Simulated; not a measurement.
**Al2H4O2: molecular dynamics**

Aim: follow the molecule's vibrations and see whether its bonds hold. The start is relaxed first. Runs: 100 steps of 0.5 fs under a Nosé-Hoover thermostat at 2000 K; 100 steps of 1 fs at constant energy, with velocities drawn for 300 K; 100 steps of 1 fs at constant energy, with velocities drawn for 400 K. SMILES of the start: [OH][AlH][O][AlH2].

Method: UKS r2SCAN/STO-3G.

### Step 1. Starting point

Bond lengths: O1–Al2 1.637 Å, Al2–O3 1.699 Å, O3–Al4 1.674 Å, O1–H5 0.947 Å, Al2–H6 1.500 Å, Al4–H7 1.536 Å, Al4–H8 1.535 Å. Angles: O1–Al2–O3 126.2°, O1–Al2–H6 119.6°, O3–Al2–H6 114.2°, Al2–O1–H5 178.4°, Al2–O3–Al4 177.6°, O3–Al4–H7 119.2°, O3–Al4–H8 119.2°, H7–Al4–H8 121.6°.

As a file:

```xyz
8

O    -0.7161    2.3026   -0.6398
Al    0.1228    1.2527    0.2940
O     0.1373   -0.4390    0.1359
Al    0.2027   -2.1084    0.0260
H    -1.1827    2.9285   -1.1754
H     0.9819    1.7744    1.4077
H     0.5141   -2.7591   -1.3301
H    -0.0600   -2.9516    1.2816
```

### Step 2. Relaxing the start

input.yaml reads:

```yaml
crystal:
  periodic: [false, false, false]
  atoms:
    - { symbol: O, position_ang: [-0.71609, 2.30261, -0.63979] }
    - { symbol: Al, position_ang: [0.12283, 1.25266, 0.29405] }
    - { symbol: O, position_ang: [0.13728, -0.43905, 0.13586] }
    - { symbol: Al, position_ang: [0.20266, -2.10835, 0.02598] }
    - { symbol: H, position_ang: [-1.18266, 2.92846, -1.17538] }
    - { symbol: H, position_ang: [0.98191, 1.77437, 1.40774] }
    - { symbol: H, position_ang: [0.51405, -2.75913, -1.33009] }
    - { symbol: H, position_ang: [-0.05999, -2.95157, 1.28162] }
magnetization:
  spin_polarized: true
basis:
  gaussian: { orbitals: STO-3G }
hamiltonian:
  xc: r2scan
relax:
  f_tol: 0.02
  max_steps: 40
```

Started as:

```console
dft run input.yaml --threads 1 --pin off --max-ram 2048MiB --backend cpu --events-out ev --progress --plain --runs-dir out
```

The log of the run, shortened:

```text
Warning: RAYON_NUM_THREADS=1 ignored (pool sized by the plan → 1); use --threads N
[...]
Functional definition: r2SCAN
[...]
425 factors; integrals over basis functions are off by at most 1.4e-5 eV
[...]
mean field -17135.33144950 eV, -629.7118160244 hartree, gradient 1.5e-5 eV, S^2 0.000000; 0 other end points of the search recorded, 0 dependent functions left out
[...]
reference -17135.33145752 eV, -629.7118163190 hartree; 23, 23 occupied and 9, 9 virtual orbitals, 425 factors
relax step   1: F+E_penalty+E_count = -17135.33144950 eV  Δ(F+E_penalty+E_count) = +0.000e0 eV  max|allowed force component| = 2.916e0 eV/Å  Δτ_max = 0.0000 Å  (25 SCF iters, accepted)
[...]
relax step   4: F+E_penalty+E_count = -17135.64412755 eV  Δ(F+E_penalty+E_count) = -2.859e-2 eV  max|allowed force component| = 7.407e-2 eV/Å  Δτ_max = 0.1996 Å  (24 SCF iters, accepted)
[...]
relax step   7: F+E_penalty+E_count = -17135.67131791 eV  Δ(F+E_penalty+E_count) = -1.188e-2 eV  max|allowed force component| = 2.169e-1 eV/Å  Δτ_max = 0.0975 Å  (25 SCF iters, accepted)
[...]
relax step  10: F+E_penalty+E_count = -17136.22947356 eV  Δ(F+E_penalty+E_count) = -3.912e-1 eV  max|allowed force component| = 6.828e-1 eV/Å  Δτ_max = 0.2000 Å  (30 SCF iters, accepted)
[...]
relax step  11: F+E_penalty+E_count = -17136.39875515 eV  Δ(F+E_penalty+E_count) = -1.693e-1 eV  max|allowed force component| = 6.548e-1 eV/Å  Δτ_max = 0.1999 Å  (31 SCF iters, accepted)
[...]
relax step  12: F+E_penalty+E_count = -17136.52059225 eV  Δ(F+E_penalty+E_count) = -1.218e-1 eV  max|allowed force component| = 4.437e-1 eV/Å  Δτ_max = 0.2000 Å  (32 SCF iters, accepted)
[...]
425 factors; integrals over basis functions are off by at most 1.8e-5 eV
[...]
```

### Step 3. More of the same log: start relaxed

The log, continued, shortened:

```text
mean field -17136.54959369 eV, -629.7565819977 hartree, gradient 1.1e-5 eV, S^2 0.000000; 0 other end points of the search recorded, 0 dependent functions left out
[...]
reference -17136.54960115 eV, -629.7565822717 hartree; 23, 23 occupied and 9, 9 virtual orbitals, 425 factors
relax step  13: F+E_penalty+E_count = -17136.54959369 eV  Δ(F+E_penalty+E_count) = -2.900e-2 eV  max|allowed force component| = 1.348e-1 eV/Å  Δτ_max = 0.1995 Å  (26 SCF iters, accepted)
[...]
relax step  15: F+E_penalty+E_count = -17136.57854570 eV  Δ(F+E_penalty+E_count) = -2.227e-2 eV  max|allowed force component| = 2.110e-1 eV/Å  Δτ_max = 0.1782 Å  (27 SCF iters, accepted)
[...]
relax step  17: F+E_penalty+E_count = -17136.60188934 eV  Δ(F+E_penalty+E_count) = -1.081e-2 eV  max|allowed force component| = 1.851e-1 eV/Å  Δτ_max = 0.1956 Å  (26 SCF iters, accepted)
[...]
reference -17136.61103709 eV, -629.7588400008 hartree; 23, 23 occupied and 9, 9 virtual orbitals, 426 factors
Total energy: -17136.61103709 eV, -629.7588400008 hartree
Atom 0 at    -0.851667     1.303691    -0.802232 Å, force     0.001873    -0.009070     0.000473 eV/Å
Atom 1 at     0.332464     1.125874     0.412831 Å, force    -0.009831     0.004097    -0.014470 eV/Å
Atom 2 at     0.404322    -0.440393     1.005750 Å, force     0.003691     0.002590     0.007632 eV/Å
Atom 3 at     0.010591    -1.776713     0.072540 Å, force    -0.001842    -0.003967    -0.005452 eV/Å
Atom 4 at    -0.827814     2.287468    -1.067633 Å, force     0.002575     0.002022     0.004210 eV/Å
Atom 5 at     1.129577     2.258367     0.980631 Å, force     0.003697    -0.000996     0.005009 eV/Å
Atom 6 at     0.333489    -1.783636    -1.396350 Å, force    -0.000858     0.002610     0.002353 eV/Å
Atom 7 at    -0.530972    -2.974658     0.794453 Å, force     0.000694     0.002715     0.000247 eV/Å
Dipole moment:     0.084829     0.293764    -0.026137 e Å
```

Wall time 86 s (1 thread of Arm Neoverse V1, shared host); peak memory 0.17 GiB.

The steps of the relaxation:

| step | energy from step 1 (eV) | largest force component (eV/Å) |
| --- | --- | --- |
| 1 | 0.0000 | 2.9160 |
| 2 | -0.2289 | 0.7491 |
| 3 | -0.2841 | 0.3083 |
| 4 | -0.3127 | 0.0741 |
| 5 | -0.3280 | 0.1760 |
| 6x | -0.3208 | 0.5094 |
| 7 | -0.3399 | 0.2169 |
| 8 | -0.3580 | 0.3376 |
| 9 | -0.5068 | 1.3333 |
| 10 | -0.8980 | 0.6828 |
| 11 | -1.0673 | 0.6548 |
| 12 | -1.1891 | 0.4437 |
| 13 | -1.2181 | 0.1348 |
| 14 | -1.2248 | 0.2752 |
| 15 | -1.2471 | 0.2110 |
| 16 | -1.2596 | 0.1290 |
| 17 | -1.2704 | 0.1851 |
| 18 | -1.2756 | 0.1340 |
| 19x | -1.2717 | 0.2436 |
| 20 | -1.2793 | 0.0524 |
| 21 | -1.2796 | 0.0145 |

Step 1 is the start. 2 steps were tried and not accepted (marked x).

After: Bond lengths: O1–Al2 1.706 Å, Al2–O3 1.676 Å, O3–Al4 1.677 Å, O1–H5 1.019 Å, Al2–H6 1.497 Å, Al4–H7 1.504 Å, Al4–H8 1.500 Å. Angles: O1–Al2–O3 112.3°, O1–Al2–H6 124.1°, O3–Al2–H6 123.4°, Al2–O1–H5 105.7°, Al2–O3–Al4 122.5°, O3–Al4–H7 119.8°, O3–Al4–H8 117.0°, H7–Al4–H8 123.0°.

### Step 4. Run 1

100 steps of 0.5 fs under a Nosé-Hoover thermostat at 2000 K, from the relaxed start.

input.yaml reads:

```yaml
crystal:
  periodic: [false, false, false]
  atoms:
    - { symbol: O, position_ang: [-0.851667, 1.303691, -0.802232] }
    - { symbol: Al, position_ang: [0.332464, 1.125874, 0.412831] }
    - { symbol: O, position_ang: [0.404322, -0.440393, 1.00575] }
    - { symbol: Al, position_ang: [0.010591, -1.776713, 0.07254] }
    - { symbol: H, position_ang: [-0.827814, 2.287468, -1.067633] }
    - { symbol: H, position_ang: [1.129577, 2.258367, 0.980631] }
    - { symbol: H, position_ang: [0.333489, -1.783636, -1.39635] }
    - { symbol: H, position_ang: [-0.530972, -2.974658, 0.794453] }
magnetization:
  spin_polarized: true
basis:
  gaussian: { orbitals: STO-3G }
hamiltonian:
  xc: r2scan
md:
  timestep: 0.5
  n_steps: 100
  ensemble: nvt_nose_hoover
  temperature: 2000.0
  initial_velocities: maxwell_boltzmann
  seed: 385140
  nose_hoover: { tau: 300.0, chain_length: 5 }
```

Started as:

```console
dft run input.yaml --threads 1 --pin off --max-ram 2048MiB --backend cpu --events-out ev --progress --plain --runs-dir out
```

The log of the run, shortened:

```text
Warning: RAYON_NUM_THREADS=1 ignored (pool sized by the plan → 1); use --threads N
[...]
[... 1 set-up line as earlier in the session ...]
[...]
429 factors; integrals over basis functions are off by at most 1.1e-5 eV
[...]
mean field -17136.61103282 eV, -629.7588398440 hartree, gradient 1.2e-5 eV, S^2 0.000000; 0 other end points of the search recorded, 0 dependent functions left out
[...]
reference -17136.61103991 eV, -629.7588401047 hartree; 23, 23 occupied and 9, 9 virtual orbitals, 429 factors
md step     0: t =     0.00 fs  T =  2000.0 K  F+E_penalty+E_count = -17136.61103282 eV  E_kin = 1.551120 eV  conserved = -17135.05991283 eV  (25 SCF iters)
[...]
md step    12: t =     6.00 fs  T =  1047.5 K  F+E_penalty+E_count = -17135.87009054 eV  E_kin = 0.812380 eV  conserved = -17135.05776550 eV  (28 SCF iters)
[...]
md step    24: t =    12.00 fs  T =  1210.8 K  F+E_penalty+E_count = -17135.99707975 eV  E_kin = 0.939076 eV  conserved = -17135.05835949 eV  (29 SCF iters)
[...]
md step    36: t =    18.00 fs  T =  1091.0 K  F+E_penalty+E_count = -17135.90290933 eV  E_kin = 0.846170 eV  conserved = -17135.05783879 eV  (26 SCF iters)
[...]
md step    48: t =    24.00 fs  T =   556.3 K  F+E_penalty+E_count = -17135.48645739 eV  E_kin = 0.431447 eV  conserved = -17135.05677388 eV  (29 SCF iters)
md step    49: t =    24.50 fs  T =   575.8 K  F+E_penalty+E_count = -17135.50162075 eV  E_kin = 0.446563 eV  conserved = -17135.05687136 eV  (29 SCF iters)
```

### Step 5. The log goes on: dynamics from the start

The log, continued, shortened:

```text
md step    50: t =    25.00 fs  T =   620.0 K  F+E_penalty+E_count = -17135.53615237 eV  E_kin = 0.480817 eV  conserved = -17135.05720390 eV  (29 SCF iters)
[...]
md step    62: t =    31.00 fs  T =  1057.9 K  F+E_penalty+E_count = -17135.87534959 eV  E_kin = 0.820443 eV  conserved = -17135.05796693 eV  (30 SCF iters)
[...]
md step    74: t =    37.00 fs  T =   732.5 K  F+E_penalty+E_count = -17135.62057272 eV  E_kin = 0.568125 eV  conserved = -17135.05712675 eV  (29 SCF iters)
[...]
md step    86: t =    43.00 fs  T =  1162.3 K  F+E_penalty+E_count = -17135.95273679 eV  E_kin = 0.901420 eV  conserved = -17135.05771547 eV  (29 SCF iters)
[...]
md step    98: t =    49.00 fs  T =  1507.0 K  F+E_penalty+E_count = -17136.21782768 eV  E_kin = 1.168742 eV  conserved = -17135.05876003 eV  (28 SCF iters)
[...]
md step   100: t =    50.00 fs  T =  1381.8 K  F+E_penalty+E_count = -17136.11940479 eV  E_kin = 1.071652 eV  conserved = -17135.05798476 eV  (26 SCF iters)
Total energy: -17136.11941191 eV, -629.7407731089 hartree
Atom 0 at    -0.745032     1.005764    -0.825174 Å, force    -0.153521     0.210850    -0.395681 eV/Å
Atom 1 at     0.260274     1.121430     0.544555 Å, force    -1.173934     0.523356    -1.596588 eV/Å
Atom 2 at     0.802295    -0.370541     0.803122 Å, force    -0.298680    -3.623987     0.102694 eV/Å
Atom 3 at    -0.169047    -1.633854     0.053607 Å, force     1.547692     0.898008     1.069260 eV/Å
Atom 4 at    -0.886132     1.934182    -1.233654 Å, force    -0.127431    -0.336246     0.231183 eV/Å
Atom 5 at     0.364523     2.262044     1.366477 Å, force     0.463261     1.869755     1.234372 eV/Å
Atom 6 at     0.288143    -1.988872    -1.351058 Å, force    -0.460421    -0.125691     0.277119 eV/Å
Atom 7 at    -0.930627    -2.504805     1.090478 Å, force     0.203034     0.583955    -0.922359 eV/Å
Dipole moment:    -0.058505     0.283047    -0.049773 e Å
```

It took 7 min on 1 thread of Arm Neoverse V1, shared host; peak memory 0.16 GiB.

### Step 6. What the atoms did

One step in 4; energies are changes from step 0:

| time (fs) | T (K) | potential energy change (meV/atom) | conserved energy change (meV/atom) |
| --- | --- | --- | --- |
| 0.0 | 2000 | 0.0 | 0.00 |
| 2.0 | 1742 | 25.1 | 0.17 |
| 4.0 | 1318 | 66.5 | 0.29 |
| 6.0 | 1047 | 92.6 | 0.27 |
| 8.0 | 908 | 106.2 | 0.26 |
| 10.0 | 913 | 105.8 | 0.35 |
| 12.0 | 1211 | 76.7 | 0.19 |
| 14.0 | 1460 | 52.5 | 0.05 |
| 16.0 | 1319 | 66.3 | 0.22 |
| 18.0 | 1091 | 88.5 | 0.26 |
| 20.0 | 912 | 105.9 | 0.22 |
| 22.0 | 699 | 126.6 | 0.24 |
| 24.0 | 556 | 140.6 | 0.39 |
| 26.0 | 753 | 121.4 | 0.22 |
| 28.0 | 958 | 101.5 | 0.16 |
| 30.0 | 1016 | 96.0 | 0.26 |
| 32.0 | 1106 | 87.3 | 0.19 |
| 34.0 | 1090 | 88.8 | 0.13 |
| 36.0 | 857 | 111.6 | 0.24 |
| 38.0 | 686 | 128.4 | 0.38 |
| 40.0 | 842 | 113.1 | 0.23 |
| 42.0 | 1055 | 92.6 | 0.24 |
| 44.0 | 1294 | 69.5 | 0.25 |
| 46.0 | 1547 | 45.0 | 0.14 |
| 48.0 | 1591 | 40.9 | 0.10 |
| 50.0 | 1382 | 61.5 | 0.24 |

time (fs), T (K) and a bar:
```
      0.0       2000 ##############################
      2.0       1742 #########################
      4.5       1234 ##############
      6.5       1002 #########
      8.5        891 #######
     11.0       1028 ##########
     13.0       1381 #################
     15.0       1426 ##################
     17.5       1142 ############
     19.5        956 ########
     21.5        757 ####
     24.0        556 
     26.0        753 ####
     28.5        978 #########
     30.5       1035 ##########
     32.5       1121 ############
     35.0        994 #########
     37.0        733 ####
     39.0        736 ####
     41.5       1006 #########
     43.5       1225 ##############
     45.5       1497 ####################
     48.0       1591 #####################
     50.0       1382 #################
```

### Step 7. Frames from the trajectory

Extended XYZ, with forces in eV/Å:

```xyz
8
time_fs=6.0 T=1047 dE=0.7409
O    -0.822    1.242   -0.820    0.617   -1.173    1.033
Al    0.344    1.173    0.471   -0.603    0.063   -1.028
O     0.413   -0.488    0.917    1.116    5.257    2.071
Al   -0.021   -1.743    0.082   -0.465   -5.126   -3.159
H    -1.107    2.142   -1.172    0.435    0.613    0.324
H     1.142    2.412    0.965   -0.529   -1.090   -0.124
H     0.337   -2.139   -1.357   -0.155    1.067    0.217
H    -0.331   -3.054    0.752   -0.414    0.390    0.665
8
time_fs=12.5 T=1303 dE=0.5418
O    -0.778    1.160   -0.819   -0.009    0.424    0.594
Al    0.343    1.218    0.517   -1.766   -1.491   -2.204
O     0.447   -0.431    0.864    0.486    1.573    0.758
Al   -0.061   -1.769    0.056    0.436   -1.644    0.419
H    -1.224    2.048   -1.116    0.842   -0.486    0.588
H     1.084    2.381    0.976    0.521    0.680    0.606
H     0.298   -2.177   -1.315   -0.037    0.493   -0.909
H    -0.270   -2.995    0.922   -0.473    0.451    0.148
8
time_fs=19.0 T=1000 dE=0.7789
O    -0.729    1.075   -0.799   -0.835    1.507   -0.161
Al    0.322    1.248    0.534    0.649    1.381   -0.337
O     0.493   -0.338    0.832   -0.035   -4.184   -0.135
Al   -0.093   -1.819    0.030    1.729    3.072    1.200
H    -1.149    2.008   -0.932    0.069   -0.362   -0.382
H     1.118    2.455    1.145   -0.896   -1.046   -0.480
H     0.212   -1.998   -1.475   -0.377   -0.128    0.881
H    -0.393   -2.784    1.156   -0.304   -0.242   -0.587
8
time_fs=25.0 T=620 dE=1.0749
O    -0.697    1.022   -0.782   -0.947    1.005   -0.696
Al    0.305    1.283    0.541    0.009   -2.981   -0.545
O     0.536   -0.332    0.801   -0.018   -3.547   -0.142
Al   -0.102   -1.829    0.024    1.118    4.247    2.795
H    -1.090    1.944   -0.902   -0.760    0.693   -0.925
H     0.956    2.336    1.240    0.627    1.609    0.815
H     0.026   -1.873   -1.446    0.000   -0.626   -0.557
H    -0.613   -2.663    1.185   -0.028   -0.401   -0.745
8
time_fs=31.0 T=1058 dE=0.7357
O    -0.692    1.003   -0.782   -1.511    1.748   -1.223
Al    0.294    1.291    0.547    1.347   -1.634    1.450
O     0.579   -0.397    0.768    0.214    0.365    0.441
Al   -0.096   -1.788    0.047   -0.277    2.083   -0.308
H    -1.155    1.877   -1.112    0.415   -0.736    0.166
H     0.863    2.495    1.438   -0.770   -1.397   -1.205
H    -0.167   -1.935   -1.481    0.349   -0.207    0.681
H    -0.853   -2.678    0.992    0.233   -0.223   -0.002
8
time_fs=37.5 T=697 dE=1.0186
O    -0.712    1.012   -0.801   -0.098    0.079   -0.019
Al    0.294    1.267    0.564   -1.114   -4.894   -2.450
O     0.633   -0.455    0.746    1.218    4.288    1.736
Al   -0.098   -1.718    0.070   -2.593   -2.080   -1.397
H    -1.177    1.736   -1.362    0.584    0.124    0.859
H     0.584    2.384    1.379    0.624    1.626    1.212
H    -0.232   -2.072   -1.369    0.747    0.308   -0.604
H    -0.993   -2.737    0.775    0.632    0.550    0.663
8
time_fs=44.0 T=1294 dE=0.5561
O    -0.733    1.016   -0.818    0.572   -1.296    0.876
Al    0.283    1.189    0.559   -0.903    1.044   -0.247
O     0.714   -0.423    0.763    0.542    0.940    1.073
Al   -0.131   -1.669    0.072   -0.436   -0.594   -1.926
H    -1.065    1.762   -1.389   -0.004    1.041    0.104
H     0.433    2.488    1.481    0.111   -1.621   -1.085
H    -0.017   -2.099   -1.390    0.330    0.457    0.393
H    -0.951   -2.649    0.822   -0.213    0.030    0.813
8
time_fs=50.0 T=1382 dE=0.4916
O    -0.745    1.006   -0.825   -0.153    0.211   -0.396
Al    0.260    1.121    0.545   -1.174    0.523   -1.597
O     0.802   -0.370    0.803   -0.299   -3.624    0.103
Al   -0.169   -1.634    0.054    1.548    0.898    1.069
H    -0.886    1.934   -1.234   -0.127   -0.336    0.231
H     0.364    2.262    1.367    0.463    1.870    1.234
H     0.288   -1.989   -1.351   -0.460   -0.126    0.277
H    -0.931   -2.505    1.091    0.203    0.584   -0.922
```

Reading of run 1. Against a set 2000 K the second half averages 1078 K with a spread of 283 K; 90 meV/atom has gone into potential energy, and a thermostat that acts over some 300 fs has not made it up in 50 fs. The conserved energy strays from its start by at most 0.39 meV/atom, 0.4 % of the mean kinetic energy, which is good for a step of 0.5 fs. No bond forms or breaks.

### Step 8. Run 2

100 steps of 1 fs at constant energy, with velocities drawn for 300 K, starting from the last frame of an earlier run, with new velocities.

input.yaml reads:

```yaml
crystal:
  periodic: [false, false, false]
  atoms:
    - { symbol: O, position_ang: [-0.745032, 1.005764, -0.825174] }
    - { symbol: Al, position_ang: [0.260274, 1.12143, 0.544555] }
    - { symbol: O, position_ang: [0.802295, -0.370541, 0.803122] }
    - { symbol: Al, position_ang: [-0.169047, -1.633854, 0.053607] }
    - { symbol: H, position_ang: [-0.886132, 1.934182, -1.233654] }
    - { symbol: H, position_ang: [0.364523, 2.262044, 1.366477] }
    - { symbol: H, position_ang: [0.288143, -1.988872, -1.351058] }
    - { symbol: H, position_ang: [-0.930627, -2.504805, 1.090478] }
magnetization:
  spin_polarized: true
basis:
  gaussian: { orbitals: STO-3G }
hamiltonian:
  xc: r2scan
md:
  timestep: 1.0
  n_steps: 100
  ensemble: nve
  temperature: 300.0
  initial_velocities: maxwell_boltzmann
  seed: 693485
```

Started as:

```console
dft run input.yaml --threads 1 --pin off --max-ram 2048MiB --backend cpu --events-out ev --progress --plain --runs-dir out
```

The log of the run, shortened:

```text
Warning: RAYON_NUM_THREADS=1 ignored (pool sized by the plan → 1); use --threads N
[...]
[... 1 set-up line as earlier in the session ...]
[...]
430 factors; integrals over basis functions are off by at most 2.3e-5 eV
[...]
mean field -17136.11938488 eV, -629.7407721155 hartree, gradient 4.9e-6 eV, S^2 0.000000; 0 other end points of the search recorded, 0 dependent functions left out
[...]
reference -17136.11939203 eV, -629.7407723782 hartree; 23, 23 occupied and 9, 9 virtual orbitals, 430 factors
md step     0: t =     0.00 fs  T =   300.0 K  F+E_penalty+E_count = -17136.11938488 eV  E_kin = 0.232668 eV  conserved = -17135.88671688 eV  (25 SCF iters)
[...]
md step    12: t =    12.00 fs  T =   590.9 K  F+E_penalty+E_count = -17136.34791231 eV  E_kin = 0.458314 eV  conserved = -17135.88959800 eV  (28 SCF iters)
[...]
md step    24: t =    24.00 fs  T =   617.5 K  F+E_penalty+E_count = -17136.37239137 eV  E_kin = 0.478896 eV  conserved = -17135.89349497 eV  (28 SCF iters)
[...]
md step    36: t =    36.00 fs  T =   813.4 K  F+E_penalty+E_count = -17136.52372517 eV  E_kin = 0.630845 eV  conserved = -17135.89287971 eV  (28 SCF iters)
[...]
md step    48: t =    48.00 fs  T =  1378.3 K  F+E_penalty+E_count = -17136.95856216 eV  E_kin = 1.068952 eV  conserved = -17135.88960971 eV  (28 SCF iters)
md step    49: t =    49.00 fs  T =  1478.0 K  F+E_penalty+E_count = -17137.03865401 eV  E_kin = 1.146292 eV  conserved = -17135.89236190 eV  (28 SCF iters)
```

### Step 9. The output, continued: dynamics from the last frame of an earlier run

The log, continued, shortened:

```text
md step    50: t =    50.00 fs  T =  1543.2 K  F+E_penalty+E_count = -17137.09037450 eV  E_kin = 1.196868 eV  conserved = -17135.89350615 eV  (28 SCF iters)
[...]
md step    62: t =    62.00 fs  T =  1623.1 K  F+E_penalty+E_count = -17137.15386931 eV  E_kin = 1.258778 eV  conserved = -17135.89509104 eV  (29 SCF iters)
[...]
md step    74: t =    74.00 fs  T =  1446.4 K  F+E_penalty+E_count = -17137.01321004 eV  E_kin = 1.121792 eV  conserved = -17135.89141807 eV  (28 SCF iters)
[...]
md step    86: t =    86.00 fs  T =  1443.8 K  F+E_penalty+E_count = -17137.00889572 eV  E_kin = 1.119784 eV  conserved = -17135.88911150 eV  (28 SCF iters)
[...]
md step    98: t =    98.00 fs  T =   896.6 K  F+E_penalty+E_count = -17136.58590411 eV  E_kin = 0.695351 eV  conserved = -17135.89055355 eV  (27 SCF iters)
[...]
md step   100: t =   100.00 fs  T =   737.0 K  F+E_penalty+E_count = -17136.46052845 eV  E_kin = 0.571563 eV  conserved = -17135.88896540 eV  (26 SCF iters)
Total energy: -17136.46053548 eV, -629.7533091687 hartree
Atom 0 at    -0.763349     0.777896    -0.696872 Å, force    -0.908496    -1.773441    -1.271944 eV/Å
Atom 1 at     0.322209     1.140577     0.508423 Å, force     1.818037     2.366904     1.813828 eV/Å
Atom 2 at     0.705775    -0.401058     0.890887 Å, force     1.381102    -0.116588     1.932896 eV/Å
Atom 3 at    -0.153764    -1.494793    -0.021653 Å, force    -0.238719     1.065352    -1.973776 eV/Å
Atom 4 at    -1.674305     1.173709    -0.805930 Å, force    -0.269783     0.544696     0.031070 eV/Å
Atom 5 at     1.044991     2.440300     1.077960 Å, force    -1.069140    -1.344157    -0.779813 eV/Å
Atom 6 at     0.598704    -1.868504    -1.258070 Å, force    -0.049761    -0.402840    -0.185460 eV/Å
Atom 7 at    -1.377706    -2.176694     0.410526 Å, force    -0.663241    -0.339925     0.433200 eV/Å
Dipole moment:    -0.314841     0.442726     0.090584 e Å
```

It took 7.2 min on 1 thread of Arm Neoverse V1, shared host; peak memory 0.16 GiB.

(Part 1 of 2 ends here.)
